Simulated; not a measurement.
Working through vertical energies of changing the electron count of C2H7NOSi, SMILES CN1C[SiH]1O

Program: an electronic-structure code through its Python package.

Typed at the interpreter:
```pycon
>>> import dft
>>> def total_energy(molecule, charge=0, unpaired=0):
...     calc = molecule.calculation().basis(gaussian="def2-SVPD").functional("HF")
...     if charge:
...         calc = calc.charge(charge)
...     if unpaired:
...         calc = calc.spin("collinear", total=unpaired)
...     return calc.run(threads=1).report["free_energy_ev"]
...
>>> system = (
...     dft.Crystal.molecule()
...     .atom("C", (-1.4758, 0.0237, -0.0623))
...     .atom("N", (-0.1093, 0.2117, -0.368))
...     .atom("C", (0.5337, -1.0371, -0.6088))
...     .atom("Si", (1.233, 0.1153, 0.7438))
...     .atom("O", (2.0597, 1.4087, 0.3024))
...     .atom("H", (-1.7483, -0.7124, 0.6451))
...     .atom("H", (-2.0486, -0.1456, -0.9921))
...     .atom("H", (-1.8842, 1.023, 0.3235))
...     .atom("H", (1.2181, -1.0888, -1.4145))
...     .atom("H", (0.1366, -1.9598, -0.2114))
...     .atom("H", (0.4817, 0.2015, 2.0836))
...     .atom("H", (1.6804, 1.9046, -0.4072))
... )
>>> # delta-SCF style differences, no relaxation
>>> parent = total_energy(system, 0, 0)

>>> cation = total_energy(system, 1, 1)
>>> print(f"E(N)   = {parent:.5f} eV")
E(N)   = -13544.96631 eV
>>> print(f"E(N-1) = {cation:.5f} eV  (1 unpaired)")
E(N-1) = -13537.84373 eV  (1 unpaired)
>>> print(f"vertical ionisation energy {cation - parent:.3f} eV")
vertical ionisation energy 7.123 eV
>>> anion = total_energy(system, -1, 1)
>>> print(f"E(N+1) = {anion:.5f} eV  (1 unpaired)")
E(N+1) = -13544.02439 eV  (1 unpaired)
>>> print(f"vertical electron affinity {parent - anion:.3f} eV" + ("" if anion < parent else " (unbound in this basis)"))
vertical electron affinity -0.942 eV (unbound in this basis)
>>> print(f"fundamental gap IP - EA = {cation + anion - 2 * parent:.3f} eV")
fundamental gap IP - EA = 8.064 eV
```

At this unrelaxed geometry removing an electron costs 7.12 eV and an added one is unbound in this basis (by 0.94 eV).

What to keep in mind:
- Total energies depend on the basis set; only differences at equal settings carry meaning.
- The geometry is a force-field or estimated start, not a minimum of this method, and the basis set is short of its limit. All parts are taken at fixed geometry, without zero-point energy. At an unrelaxed start these energies can be a whole eV from those at the minimum, and a small affinity can change sign.
- Hartree-Fock leaves correlation out, so bond, atomisation and ionisation energies come out well too low.
- A negative electron affinity means that the anion is unbound here; its size hangs on the basis and tends to about zero as the basis grows, and so does its part in any gap built on it.
- Finished in 16 s on 1 thread of Intel(R) Xeon(R) Platinum 8375C CPU @ 2.90GHz (Ice Lake) (shared host), peak memory 0.51 GiB.

(Lines on the test bed's own set-up are left out of the output.)
